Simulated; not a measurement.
# interstitial O in W: molecular dynamics

Purpose: to see whether the interstitial stays in its void or moves on. The start is relaxed first. Runs: 140 steps of 1 fs under a Langevin thermostat at 900 K; 200 steps of 10 fs at constant energy, with velocities drawn for 1260 K. The host cell (bcc) has 16 atoms; the extra atom is the last.

Method: DFT PBE, plane waves, PAW, scalar-relativistic, no spin polarisation.

1 further run of the same task is left out (it didn't finish).

### Step 1. The system as given

The cell holds 17 atoms (OW16): a = 6.320 Å, b = 6.320 Å, c = 6.320 Å, α = 90.00°, β = 90.00°, γ = 90.00°.

The coordinates stand in the first input below.

### Step 2. Preparing the start

input.yaml reads:

```yaml
accuracy: low
crystal:
  lattice:
    - [6.32, 0.0, 0.0]
    - [0.0, 6.32, 0.0]
    - [0.0, 0.0, 6.32]
  atoms:
    - { symbol: W, position: [0.0, 0.0, 0.0] }
    - { symbol: W, position: [0.5, 0.0, 0.0] }
    - { symbol: W, position: [0.0, 0.5, 0.0] }
    - { symbol: W, position: [0.0, 0.0, 0.5] }
    - { symbol: W, position: [0.25, 0.25, 0.25] }
    - { symbol: W, position: [0.5, 0.5, 0.0] }
    - { symbol: W, position: [0.5, 0.0, 0.5] }
    - { symbol: W, position: [0.75, 0.25, 0.25] }
    - { symbol: W, position: [0.0, 0.5, 0.5] }
    - { symbol: W, position: [0.25, 0.75, 0.25] }
    - { symbol: W, position: [0.25, 0.25, 0.75] }
    - { symbol: W, position: [0.5, 0.5, 0.5] }
    - { symbol: W, position: [0.75, 0.75, 0.25] }
    - { symbol: W, position: [0.75, 0.25, 0.75] }
    - { symbol: W, position: [0.25, 0.75, 0.75] }
    - { symbol: W, position: [0.75, 0.75, 0.75] }
    - { symbol: O, position: [0.6320429, -0.0014056, 0.7401367] }
basis:
  ecutwfc: 420.0
kpoints:
  mp_grid: { grid: [3, 3, 3] }
hamiltonian:
  xc: pbe
  pseudopotentials: { kind: paw, paw: { folder: soft_1 } }
scf:
  occupations: { method: fermi_dirac, width: 0.05 }
  lower_state_search: "off"
relax:
  f_tol: 0.08
  max_steps: 25
  adjacent_minimum: "off"
```

Launch:

```sh
dft run input.yaml --threads 4 --pin off --max-ram 10240MiB --backend cpu --events-out ev --progress --plain --runs-dir out
```

What it wrote:

```text
Warning: RAYON_NUM_THREADS=4 ignored (pool sized by the plan → 4); use --threads N
Engine: dft, aarch64-unknown-linux-gnu
Pseudopotentials: kind: paw
Pseudopotential: W, paw, valence charge 14, recommended cutoff 420 eV (normal), <dir>
Pseudopotential: O, paw, valence charge 6, recommended cutoff 420 eV (normal), <dir>
Functional definition: PBE
  parameter kappa = 0.804
  parameter beta = 0.06672455060314922
  exchange = pbe_x(kappa = kappa, mu = beta*pi^2/3)
  correlation = pbe_c(beta = beta)
Crystal: 17 atoms, lattice volume = 252.436 Å³
Basis set: ecut = 420 eV, 4945 PW (Γ), exchange–correlation on 90×90×90 points (8 copies of the dense FFT grid, shifted against one another)
Bands: 138, of which v1, the nominal top of the filled ones, is band 115 counted from 1 (114 counted from 0)
Symmetry: 1 space group operations
Space group: P1 (ITA 1), of the structure as read, at distance tolerance 6.3e-5 Å
k-points: 14 of 27 (time reversal used)
Non-local potential: W, projectors of the file, l = 0: 3, l = 1: 2, l = 2: 2, l = 3: 1
Non-local potential: O, projectors of the file, l = 0: 2, l = 1: 2, l = 2: 1
PAW form: soft (Blöchl's): semilocal exchange-correlation on the pseudo side does not see the compensation charge
PAW one-centre angular grid: W, 590 points (default); XC on 64 Gauss nodes
PAW one-centre angular grid: O, 110 points (default); XC on 64 Gauss nodes
Initial density: superposition of atomic densities (chi_scale 0.1, normalization cell, long waves kept (reshape's long-wave potential 0.18 eV rms))
Initial wavefunctions: pseudopotential atomic-orbital guess
Functional: x = pbe(κ = 0.804, μ = 0.2195149727645171), c = pbe(β = 0.06672455060314922)
SCF iter   1: F=—  HF=-166741.793191 eV  |F-HF|=—  |Δ(HF+E_count)|=         —  Δρ=7.29e-2  dr2=4.04e1  ethr=3.10e-3  ⟨swp⟩=4.9  Hψ=6986  notcnv=0  defer=4
preconditioner: auto → Kerker (q_TF=auto, 2.686 Å⁻¹)  [metal: Δε(μ)=0.076 eV  Ē_g=6.096 eV  σ=0.050 eV  W_gap=0.33  n_scr=80 (ndim 8)  ℏωp=23.6 eV  f_vac=0.000  D(μ)=5.33/eV (n_scr^D=26)]
SCF iter   2: F=—  HF=-166737.684092 eV  |F-HF|=—  |Δ(HF+E_count)|=    4.11e0  Δρ=4.41e-2  dr2=1.50e1  ethr=3.10e-3  ⟨swp⟩=2.4  Hψ=2964  notcnv=0  defer=107
SCF iter   3: F=—  HF=-166735.246895 eV  |F-HF|=—  |Δ(HF+E_count)|=    2.44e0  Δρ=7.65e-3  dr2=2.08e-1  ethr=3.10e-3  ⟨swp⟩=2.9  Hψ=3083  notcnv=0  defer=107
SCF iter   4: F=—  HF=-166735.197273 eV  |F-HF|=—  |Δ(HF+E_count)|=   4.96e-2  Δρ=3.65e-3  dr2=2.50e-2  ethr=9.04e-5  ⟨swp⟩=2.0  Hψ=3101  notcnv=0  defer=107
SCF iter   5: F=—  HF=-166735.191182 eV  |F-HF|=—  |Δ(HF+E_count)|=   6.09e-3  Δρ=6.24e-4  dr2=2.74e-3  ethr=1.09e-5  ⟨swp⟩=2.0  Hψ=3219  notcnv=0  defer=107
SCF iter   6: F=—  HF=-166735.190979 eV  |F-HF|=—  |Δ(HF+E_count)|=   2.04e-4  Δρ=1.96e-4  dr2=1.05e-4  ethr=1.19e-6  ⟨swp⟩=2.0  Hψ=2364  notcnv=0  defer=107
SCF iter   7: F=-166735.190959 eV  HF=-166735.190960 eV  |F-HF|=1.13e-6  |Δ(HF+E_count)|=   1.83e-5  Δρ=2.79e-5  dr2=2.22e-6  ethr=4.35e-8  ⟨swp⟩=2.0  Hψ=5633  notcnv=0
SCF 1 converged in 7 iterations: F = -166735.190959 eV  dr2 = 2.22e-6
relax step   1: F+E_penalty+E_count = -166735.19095907 eV  Δ(F+E_penalty+E_count) = +0.000e0 eV  max|allowed force component| = 1.011e1 eV/Å  Δτ_max = 0.0000 Å  (7 SCF iters, dr2 threshold 1.00e-4 eV, accepted)
Initial density: handed on by an earlier stage of this run
Initial wavefunctions: those handed on with the density
iter 1 solved again at ethr=2.65e-3 eV; its pass at ethr=3.10e-3 eV (dr2=6.08e0 eV) is discarded
SCF iter   1: F=—  HF=-166738.103519 eV  |F-HF|=—  |Δ(HF+E_count)|=         —  Δρ=3.19e-2  dr2=6.13e0  ethr=2.65e-3  ⟨swp⟩=1.0  Hψ=6829  notcnv=0  defer=13
preconditioner: auto → Kerker (q_TF=auto, 2.686 Å⁻¹)  [metal: Δε(μ)=0.144 eV  Ē_g=5.851 eV  σ=0.050 eV  W_gap=0.47  n_scr=80 (ndim 8)  ℏωp=23.6 eV  f_vac=0.000  D(μ)=4.27/eV (n_scr^D=26)]
SCF iter   2: F=—  HF=-166737.613145 eV  |F-HF|=—  |Δ(HF+E_count)|=   4.90e-1  Δρ=1.54e-2  dr2=1.95e0  ethr=2.65e-3  ⟨swp⟩=2.0  Hψ=2697  notcnv=0  defer=13
SCF iter   3: F=—  HF=-166737.385570 eV  |F-HF|=—  |Δ(HF+E_count)|=   2.28e-1  Δρ=2.67e-3  dr2=7.79e-2  ethr=8.50e-4  ⟨swp⟩=2.3  Hψ=2429  notcnv=0  defer=102
SCF iter   4: F=—  HF=-166737.371207 eV  |F-HF|=—  |Δ(HF+E_count)|=   1.44e-2  Δρ=9.98e-4  dr2=4.79e-3  ethr=3.39e-5  ⟨swp⟩=2.0  Hψ=2509  notcnv=0  defer=114
SCF iter   5: F=—  HF=-166737.370012 eV  |F-HF|=—  |Δ(HF+E_count)|=   1.20e-3  Δρ=1.97e-4  dr2=1.10e-4  ethr=2.08e-6  ⟨swp⟩=2.0  Hψ=2577  notcnv=0  defer=114
SCF iter   6: F=-166737.370003 eV  HF=-166737.370005 eV  |F-HF|=2.03e-6  |Δ(HF+E_count)|=   6.88e-6  Δρ=3.47e-5  dr2=3.98e-6  ethr=4.35e-8  ⟨swp⟩=2.0  Hψ=5527  notcnv=0
SCF 2 converged in 6 iterations: F = -166737.370003 eV  dr2 = 3.98e-6
relax step   2: F+E_penalty+E_count = -166737.37000271 eV  Δ(F+E_penalty+E_count) = -2.179e0 eV  max|allowed force component| = 2.752e0 eV/Å  Δτ_max = 0.1968 Å  (6 SCF iters, dr2 threshold 1.00e-4 eV, accepted)
iter 1 solved again at ethr=5.32e-4 eV; its pass at ethr=3.10e-3 eV (dr2=1.22e0 eV) is discarded
SCF iter   1: F=—  HF=-166738.342125 eV  |F-HF|=—  |Δ(HF+E_count)|=         —  Δρ=1.46e-2  dr2=1.21e0  ethr=5.32e-4  ⟨swp⟩=1.0  Hψ=6373  notcnv=0  defer=81
preconditioner: auto → Resta (q_TF=auto, 2.686 Å⁻¹)  ε∞=16.9  [insulator: Δε(μ)=0.150 eV  Ē_g=5.922 eV  σ=0.050 eV  W_gap=0.63  n_scr=80 (ndim 8)  ℏωp=23.6 eV  f_vac=0.000  D(μ)=6.13/eV (n_scr^D=32)  ε∞_Penn≈16.9]
SCF iter   2: F=—  HF=-166738.240143 eV  |F-HF|=—  |Δ(HF+E_count)|=   1.02e-1  Δρ=7.87e-3  dr2=3.05e-1  ethr=5.25e-4  ⟨swp⟩=1.1  Hψ=1820  notcnv=0  defer=81
SCF iter   3: F=—  HF=-166738.203680 eV  |F-HF|=—  |Δ(HF+E_count)|=   3.65e-2  Δρ=1.00e-3  dr2=2.09e-3  ethr=1.33e-4  ⟨swp⟩=2.6  Hψ=2433  notcnv=0  defer=108
SCF iter   4: F=—  HF=-166738.203249 eV  |F-HF|=—  |Δ(HF+E_count)|=   4.31e-4  Δρ=2.65e-4  dr2=9.90e-5  ethr=9.09e-7  ⟨swp⟩=2.0  Hψ=2647  notcnv=0  defer=122
iter 5 did not close the SCF: its close was put off for the readings that it lacked (scf_convergence_deferred on its scf_iter line)
SCF iter   5: F=-166738.203232 eV  HF=-166738.203234 eV  |F-HF|=1.39e-6  |Δ(HF+E_count)|=   1.54e-5  Δρ=5.65e-5  dr2=4.91e-6  ethr=4.30e-8  ⟨swp⟩=2.0  Hψ=2511  notcnv=0  defer=122
SCF iter   6: F=-166738.203234 eV  HF=-166738.203234 eV  |F-HF|=6.86e-8  |Δ(HF+E_count)|=   3.81e-9  Δρ=1.02e-5  dr2=2.12e-7  ethr=2.13e-9  ⟨swp⟩=1.0  Hψ=4509  notcnv=0
SCF 3 converged in 6 iterations: F = -166738.203234 eV  dr2 = 2.12e-7
relax step   3: F+E_penalty+E_count = -166738.20323358 eV  Δ(F+E_penalty+E_count) = -8.332e-1 eV  max|allowed force component| = 6.803e-1 eV/Å  Δτ_max = 0.1596 Å  (6 SCF iters, dr2 threshold 1.00e-4 eV, accepted)
SCF iter   1: F=—  HF=-166738.278417 eV  |F-HF|=—  |Δ(HF+E_count)|=         —  Δρ=4.50e-3  dr2=7.86e-2  ethr=5.33e-4  ⟨swp⟩=4.0  Hψ=3565  notcnv=0  defer=109
preconditioner: auto → Resta (q_TF=auto, 2.686 Å⁻¹)  ε∞=16.9  [insulator: Δε(μ)=0.124 eV  Ē_g=5.912 eV  σ=0.050 eV  W_gap=0.55  n_scr=80 (ndim 8)  ℏωp=23.6 eV  f_vac=0.000  D(μ)=6.80/eV (n_scr^D=32)  ε∞_Penn≈16.9]
SCF iter   2: F=—  HF=-166738.270164 eV  |F-HF|=—  |Δ(HF+E_count)|=   8.25e-3  Δρ=2.52e-3  dr2=2.22e-2  ethr=3.42e-5  ⟨swp⟩=1.0  Hψ=2226  notcnv=0  defer=109
SCF iter   3: F=—  HF=-166738.266440 eV  |F-HF|=—  |Δ(HF+E_count)|=   3.72e-3  Δρ=2.95e-4  dr2=1.86e-4  ethr=9.65e-6  ⟨swp⟩=2.0  Hψ=2496  notcnv=0  defer=109
iter 4 did not close the SCF: its close was put off for the readings that it lacked (scf_convergence_deferred on its scf_iter line)
SCF iter   4: F=-166738.266407 eV  HF=-166738.266409 eV  |F-HF|=1.94e-6  |Δ(HF+E_count)|=   3.05e-5  Δρ=5.26e-5  dr2=4.69e-6  ethr=8.07e-8  ⟨swp⟩=2.0  Hψ=2533  notcnv=0  defer=109
iter 5 did not close the SCF: its close was put off for the readings that it lacked (scf_convergence_deferred on its scf_iter line)
SCF iter   5: F=-166738.266409 eV  HF=-166738.266409 eV  |F-HF|=1.99e-7  |Δ(HF+E_count)|=   1.75e-7  Δρ=1.59e-5  dr2=4.04e-7  ethr=2.04e-9  ⟨swp⟩=2.0  Hψ=2557  notcnv=0  defer=109
SCF iter   6: F=-166738.266409 eV  HF=-166738.266409 eV  |F-HF|=1.63e-8  |Δ(HF+E_count)|=   4.12e-8  Δρ=3.74e-6  dr2=2.67e-8  ethr=1.76e-10  ⟨swp⟩=1.0  Hψ=4506  notcnv=0
SCF 4 converged in 6 iterations: F = -166738.266409 eV  dr2 = 2.67e-8
relax step   4: F+E_penalty+E_count = -166738.26640879 eV  Δ(F+E_penalty+E_count) = -6.318e-2 eV  max|allowed force component| = 1.019e-1 eV/Å  Δτ_max = 0.0356 Å  (6 SCF iters, dr2 threshold 2.89e-5 eV, accepted)
SCF iter   1: F=—  HF=-166738.267901 eV  |F-HF|=—  |Δ(HF+E_count)|=         —  Δρ=5.89e-4  dr2=1.46e-3  ethr=4.10e-6  ⟨swp⟩=2.0  Hψ=3021  notcnv=0  defer=113
preconditioner: auto → Resta (q_TF=auto, 2.686 Å⁻¹)  ε∞=17.0  [insulator: Δε(μ)=0.141 eV  Ē_g=5.910 eV  σ=0.050 eV  W_gap=0.61  n_scr=80 (ndim 8)  ℏωp=23.6 eV  f_vac=0.000  D(μ)=6.23/eV (n_scr^D=32)  ε∞_Penn≈17.0]
SCF iter   2: F=—  HF=-166738.267761 eV  |F-HF|=—  |Δ(HF+E_count)|=   1.40e-4  Δρ=3.21e-4  dr2=4.16e-4  ethr=6.33e-7  ⟨swp⟩=1.0  Hψ=2226  notcnv=0  defer=113
SCF iter   3: F=—  HF=-166738.267686 eV  |F-HF|=—  |Δ(HF+E_count)|=   7.47e-5  Δρ=3.28e-5  dr2=2.69e-6  ethr=1.81e-7  ⟨swp⟩=2.0  Hψ=2402  notcnv=0  defer=113
SCF iter   4: F=—  HF=-166738.267513 eV  |F-HF|=—  |Δ(HF+E_count)|=   1.73e-4  Δρ=1.18e-5  dr2=2.29e-7  ethr=1.17e-9  ⟨swp⟩=2.0  Hψ=2543  notcnv=0  defer=113
iter 5 did not close the SCF: its close was put off for the readings that it lacked (scf_convergence_deferred on its scf_iter line)
SCF iter   5: F=-166738.267513 eV  HF=-166738.267513 eV  |F-HF|=2.10e-9  |Δ(HF+E_count)|=   4.38e-8  Δρ=2.16e-6  dr2=7.73e-9  ethr=9.95e-11  ⟨swp⟩=2.0  Hψ=2514  notcnv=0  defer=113
SCF iter   6: F=-166738.267513 eV  HF=-166738.267513 eV  |F-HF|=1.46e-10  |Δ(HF+E_count)|=  4.66e-10  Δρ=3.59e-7  dr2=2.78e-10  ethr=3.36e-12  ⟨swp⟩=1.0  Hψ=4524  notcnv=0
SCF 5 converged in 6 iterations: F = -166738.267513 eV  dr2 = 2.78e-10
relax step   5: F+E_penalty+E_count = -166738.26751342 eV  Δ(F+E_penalty+E_count) = -1.105e-3 eV  max|allowed force component| = 1.302e-2 eV/Å  Δτ_max = 0.0046 Å  (6 SCF iters, accepted)
SCF converged after 6 iterations
Free energy (F): -166738.267513 eV
Harris-Foulkes:  -166738.267513 eV  (|F-HF|=1.46e-10)
Internal energy: -166738.208746 eV  (E = F + TS)
E sigma→0 (E₀):  -166738.238130 eV
Entropy (-TS):   -0.058768 eV (-3.457 meV/atom)
Fermi energy:    22.984372 eV
--- Per-component energies (eV) ---
  E_band       = -1181.354208
  E_kinetic    = 6955.995768
  E_local      = -8736.125214  (includes V_loc(G=0)·N_el)
  E_nonlocal   = -350.967383
  E_hartree    = 3703.424965
  E_xc         = -4365.875173
  E_vxc        = -3807.596566  (∫ρ·V_xc dr)
  E_paw        = -137413.221278  (= ΣΔE_a)
  E_vpaw       = -2649.513925  (= ΣTr[D̂ρ^β])
  E_aug_tail   = 0.003163  (compensation charges beyond the density's cutoff)
  E_ewald      = -26531.443593
  E_smearing   = -0.058768  (= −TS)
  E_closure    = 0.000000  (closes the sum)
  Σ components = -166738.267513   (vs F -166738.267513, Δ=0.00e0)
--- Forces (eV/Å), atoms counted from 1 ---
  atom   1  W     -0.00599137    -0.00043013     0.01206470
  atom   2  W      0.00317054     0.00049065    -0.00362804
  atom   3  W     -0.00703631     0.00027001    -0.00917455
  atom   4  W     -0.00552958    -0.00067967    -0.01223024
  atom   5  W      0.00754845    -0.00890298     0.00054827
  atom   6  W     -0.00362171     0.00067294     0.00186650
  atom   7  W      0.00496800     0.00016455     0.00467593
  atom   8  W      0.00232003     0.00180343    -0.00044624
  atom   9  W     -0.00463718     0.00027742     0.00781877
  atom  10  W      0.00684346     0.00816291     0.00051390
  atom  11  W      0.00590422     0.01302311    -0.00006444
  atom  12  W     -0.00288970     0.00109119    -0.00186787
  atom  13  W      0.00175270    -0.00202108    -0.00017259
  atom  14  W     -0.00249307    -0.00404167     0.00059859
  atom  15  W      0.00507170    -0.01283987    -0.00035389
  atom  16  W     -0.00218744     0.00299508     0.00025144
  atom  17  O     -0.00319630    -0.00003437    -0.00039796
  max |Σ_I F_I| component: 3.56e-6 eV/Å
--- Relaxed structure (5 steps of the walk, 5 accepted, 0 SCFs on fresh bases) ---
  F+E_penalty+E_count = -166738.26751342 eV   max|allowed force component| = 1.302e-2 eV/Å
  atoms:
    - { symbol: W, position: [0.005484439284575718, -7.928322327899303e-5, 0.0005216187913754854] }
    - { symbol: W, position: [0.4888307926768183, -9.00234678458082e-5, 0.022448337162154487] }
    - { symbol: W, position: [0.0063564055142460866, 0.49991720352408303, 0.002661417138901522] }
    - { symbol: W, position: [0.0054784492743907435, -7.734488610739842e-5, 0.49832080014114355] }
    - { symbol: W, position: [0.24446621607513888, 0.2531465018598053, 0.24941410628963837] }
    - { symbol: W, position: [0.5002583593937946, 0.4999106489692953, 0.0012332784714927812] }
    - { symbol: W, position: [0.48879405162990675, -8.698100490477128e-5, 0.4763808123338456] }
    - { symbol: W, position: [0.7505710952251788, 0.25171847635562167, 0.24942461422142298] }
    - { symbol: W, position: [0.006338270002661231, 0.49991842973482764, 0.49619197920914876] }
    - { symbol: W, position: [0.24447049153200331, 0.7466894212847718, 0.24941588790586264] }
    - { symbol: W, position: [0.24533720117584737, 0.2509998429165834, 0.7494219256623315] }
    - { symbol: W, position: [0.5002424294604992, 0.49990847752337875, 0.49760751672414844] }
    - { symbol: W, position: [0.7505777013102829, 0.7481167536563583, 0.24942388926357154] }
    - { symbol: W, position: [0.7619974819358364, 0.2729973673266019, 0.7494184775531678] }
    - { symbol: W, position: [0.24534482972906566, 0.7488301705622226, 0.7494243065835882] }
    - { symbol: W, position: [0.7619949561889, 0.7268502969231271, 0.7494218858581961] }
    - { symbol: O, position: [0.6254997295908536, -7.555805453988713e-5, 0.7494058466900101] }
```

Run time: 63 s. Hardware: 4 threads of Arm Neoverse V1, shared host; peak memory 1.1 GiB.

Relaxation path:

| step | energy from step 1 (eV/cell) | largest force component (eV/Å) |
| --- | --- | --- |
| 1 | 0.0000 | 10.1134 |
| 2 | -2.1790 | 2.7516 |
| 3 | -3.0123 | 0.6803 |
| 4 | -3.0755 | 0.1019 |
| 5 | -3.0766 | 0.0130 |

Step 1 is the start.

The largest move, 0.17 Å, is shared by several atoms, W7 among them.

### Step 3. Run 1

140 steps of 1 fs under a Langevin thermostat at 900 K, from the relaxed start.

input.yaml reads:

```yaml
accuracy: low
crystal:
  lattice:
    - [6.32, 0.0, 0.0]
    - [0.0, 6.32, 0.0]
    - [0.0, 0.0, 6.32]
  atoms:
    - { symbol: W, position: [0.00548444, -7.928e-05, 0.00052162] }
    - { symbol: W, position: [0.48883079, -9.002e-05, 0.02244834] }
    - { symbol: W, position: [0.00635641, 0.4999172, 0.00266142] }
    - { symbol: W, position: [0.00547845, -7.734e-05, 0.4983208] }
    - { symbol: W, position: [0.24446622, 0.2531465, 0.24941411] }
    - { symbol: W, position: [0.50025836, 0.49991065, 0.00123328] }
    - { symbol: W, position: [0.48879405, -8.698e-05, 0.47638081] }
    - { symbol: W, position: [0.7505711, 0.25171848, 0.24942461] }
    - { symbol: W, position: [0.00633827, 0.49991843, 0.49619198] }
    - { symbol: W, position: [0.24447049, 0.74668942, 0.24941589] }
    - { symbol: W, position: [0.2453372, 0.25099984, 0.74942193] }
    - { symbol: W, position: [0.50024243, 0.49990848, 0.49760752] }
    - { symbol: W, position: [0.7505777, 0.74811675, 0.24942389] }
    - { symbol: W, position: [0.76199748, 0.27299737, 0.74941848] }
    - { symbol: W, position: [0.24534483, 0.74883017, 0.74942431] }
    - { symbol: W, position: [0.76199496, 0.7268503, 0.74942189] }
    - { symbol: O, position: [0.62549973, -7.556e-05, 0.74940585] }
basis:
  ecutwfc: 420.0
kpoints:
  mp_grid: { grid: [3, 3, 3] }
hamiltonian:
  xc: pbe
  pseudopotentials: { kind: paw, paw: { folder: soft_1 } }
scf:
  occupations: { method: fermi_dirac, width: 0.05 }
  lower_state_search: "off"
md:
  timestep: 1
  n_steps: 140
  ensemble: nvt_langevin
  temperature: 900.0
  initial_velocities: maxwell_boltzmann
  seed: 203973
  friction: 0.005
```

Launch:

```sh
dft run input.yaml --threads 4 --pin off --max-ram 10240MiB --backend cpu --events-out ev --progress --plain --runs-dir out
```

What it wrote, cut to the lines that bear on the results:

```text
Warning: md: disabling space-group detection — thermal motion breaks the input geometry's symmetry, so no spatial operation reduces the k-mesh or symmetrises the density; time reversal is kept, so that k and −k are solved as one point where they differ and the mesh holds both, and exact [...]
Warning: RAYON_NUM_THREADS=4 ignored (pool sized by the plan → 4); use --threads N
[...]
Pseudopotentials: kind: paw
Pseudopotential: W, paw, valence charge 14, recommended cutoff 420 eV (normal), <dir>
Pseudopotential: O, paw, valence charge 6, recommended cutoff 420 eV (normal), <dir>
Functional definition: PBE
[...]
md step    10: t =    10.00 fs  T =   674.4 K  F+E_penalty+E_count = -166738.01351799 eV  E_kin = 1.481938 eV  (6 SCF iters)
[...]
md step    20: t =    20.00 fs  T =   458.2 K  F+E_penalty+E_count = -166737.57906380 eV  E_kin = 1.006881 eV  (6 SCF iters)
[...]
md step    30: t =    30.00 fs  T =   287.1 K  F+E_penalty+E_count = -166737.28109657 eV  E_kin = 0.630789 eV  (6 SCF iters)
[...]
md step    38: t =    38.00 fs  T =   246.5 K  F+E_penalty+E_count = -166737.12945701 eV  E_kin = 0.541638 eV  (4 SCF iters)
md step    39: t =    39.00 fs  T =   252.4 K  F+E_penalty+E_count = -166737.10103887 eV  E_kin = 0.554612 eV  (4 SCF iters)
```

### Step 4. The log goes on: dynamics from the start

The log, continued, cut to the lines that bear on the results:

```text
md step    40: t =    40.00 fs  T =   256.1 K  F+E_penalty+E_count = -166737.06908460 eV  E_kin = 0.562773 eV  (6 SCF iters)
[...]
md step    62: t =    62.00 fs  T =   383.7 K  F+E_penalty+E_count = -166736.88956443 eV  E_kin = 0.843199 eV  (4 SCF iters)
[...]
md step    84: t =    84.00 fs  T =   431.0 K  F+E_penalty+E_count = -166737.17933482 eV  E_kin = 0.947148 eV  (4 SCF iters)
[...]
  atom   3  W     -0.98566984     1.61073897     2.05505853
  atom   4  W     -2.11570366     0.27554249    -0.93915675
  atom   5  W      1.14096958    -0.96989273     0.59856073
  atom   6  W      0.54567870     0.59478076    -0.85545123
  atom   7  W     -0.43491058     0.38843247    -0.56333242
  atom   8  W      0.48911841     0.61581292     1.28487076
[...]
--- MD trajectory: 140 steps, t = 0.0 → 140.0 fs ---
  final state: T = 484.8 K   F+E_penalty+E_count = -166737.36379286 eV   E_kin = 1.065309 eV
```

Wall time 24 min (4 threads of Arm Neoverse V1, shared host); peak memory 1.4 GiB.

(Part 1 of 3 ends here.)
